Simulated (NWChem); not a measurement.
ethylene glycol (C$_{2}$H$_{6}$O$_{2}$); SMILES C(O)CO

```xyz
10

O     -0.5831    -1.3076    -0.1812
C      0.5992    -0.6760     0.2547
C      0.5553     0.7329    -0.2941
O     -0.5948     1.3990     0.1348
H     -0.7096    -2.1191     0.3178
H      0.6451    -0.6296     1.3599
H      1.5076    -1.1991    -0.1046
H      1.4342     1.2977     0.0561
H      0.6160     0.6830    -1.4015
H     -1.3174     0.7746    -0.0138
```
Atoms are numbered in this order, from 1.

Computed with NWChem. Geometry optimised at PBE0/def2-SVP; all other runs use it. Pople sets run with spherical d functions. Vzz has the sign of the potential's second derivative.

```json
[
 {"quantity": "charge (e), Mulliken C2", "level": "B3LYP/def2-SVP", "value": "0.14"},
 {"quantity": "isotropic polarisability (bohr³), static", "level": "B3LYP/6-31+G*", "value": "34.2"},
 {"quantity": "solvation free energy (kcal/mol) in ethanol", "level": "PBE/def2-SVP, SMD", "value": "-7.6"},
 {"quantity": "Vzz O1 (a.u.)", "level": "CAM-B3LYP/def2-TZVP", "value": "-1.846"},
 {"quantity": "highest occupied level (eV)", "level": "PBE/def2-SVP", "value": "___"},
 {"quantity": "dipole (D)", "level": "PBE0/def2-SVP", "value": "___"},
 {"quantity": "highest harmonic frequency (cm⁻¹)", "level": "PBE0/def2-SVP", "value": "___"}
]
```

**Question.** What belongs in the gaps?

**Answer.** 
- highest occupied level (eV), value: -5.65
- dipole (D), value: 2.60
- highest harmonic frequency (cm⁻¹), value: 3911
